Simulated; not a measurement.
Working through energies of removing a hydrogen of C₃H₇Al, SMILES CC=[CH][AlH2]

Program: an electronic-structure code through its Python package.

`c3h7al.xyz`
```text
11

C    -0.52620    1.77120    0.21260
C    -0.54470    0.32430    0.04710
C     0.58770   -0.32500   -0.07050
Al    0.75430   -2.27850   -0.26220
H    -1.62520    2.15470    0.25290
H    -0.09610    2.31400   -0.67900
H    -0.01000    2.11680    1.12930
H    -1.44120   -0.20230    0.01650
H     1.56710    0.22920    0.00940
H    -0.67650   -3.12560   -0.27580
H     2.07610   -3.03580   -0.35970
```

Notebook, run cell by cell (the value of a cell's last expression is shown):

**Cell 1**
```python
from dataclasses import dataclass

import dft
```

**Cell 2**
```python
@dataclass
class Options:
    basis_set: str = 'def2-TZVP'
    xc: str = 'hf'


cfg = Options()
```

**Cell 3**
```python
def energy_of(molecule, charge=0, unpaired=0):
    calc = (
        molecule.calculation()
        .basis(gaussian=cfg.basis_set)
        .functional(cfg.xc)
    )
    if charge:
        calc = calc.charge(charge)
    if unpaired:
        calc = calc.spin('collinear', total=unpaired)
    return calc.run().report['free_energy_ev']
```

**Cell 4**
```python
def without(molecule, index):
    rest = dft.Crystal.molecule()
    for i, site in enumerate(molecule.cartesian_sites):
        if i != index:
            rest = rest.atom(site.symbol, site.position_ang)
    return rest
```

**Cell 5**
```python
system = dft.Crystal.molecule_from_extxyz('c3h7al.xyz')
```

**Cell 6**
```python
whole = energy_of(system, 0)
hydrogen = energy_of(dft.Crystal.molecule().atom('H', (0, 0, 0)), 0, 1)
print(f'E(molecule) = {whole:.5f} eV, E(H) = {hydrogen:.5f} eV')
for index in [6, 7, 8]:
    radical = energy_of(without(system, index), 0, 1)
    print(f'H{index}: homolysis {23.060548 * (radical + hydrogen - whole):.1f} kcal/mol')
```
Output:
```text
E(molecule) = -9785.12220 eV, E(H) = -13.60052 eV
H6: homolysis 83.6 kcal/mol
H7: homolysis 88.9 kcal/mol
H8: homolysis 81.7 kcal/mol
```

Total energies depend on the basis set; only differences at equal settings carry meaning. The geometry is a force-field or estimated start, not a minimum of this method, and the basis set is short of its limit. All parts are taken at fixed geometry, without zero-point energy. The expectation value of S² is noticeably off S(S+1) in at least one run, so that state is spin-contaminated. Hartree-Fock leaves correlation out, so bond, atomisation and ionisation energies come out well too low. Wall time of the script: 20 s on 1 thread of Arm Neoverse V1, on a shared host, peak memory 0.43 GiB.
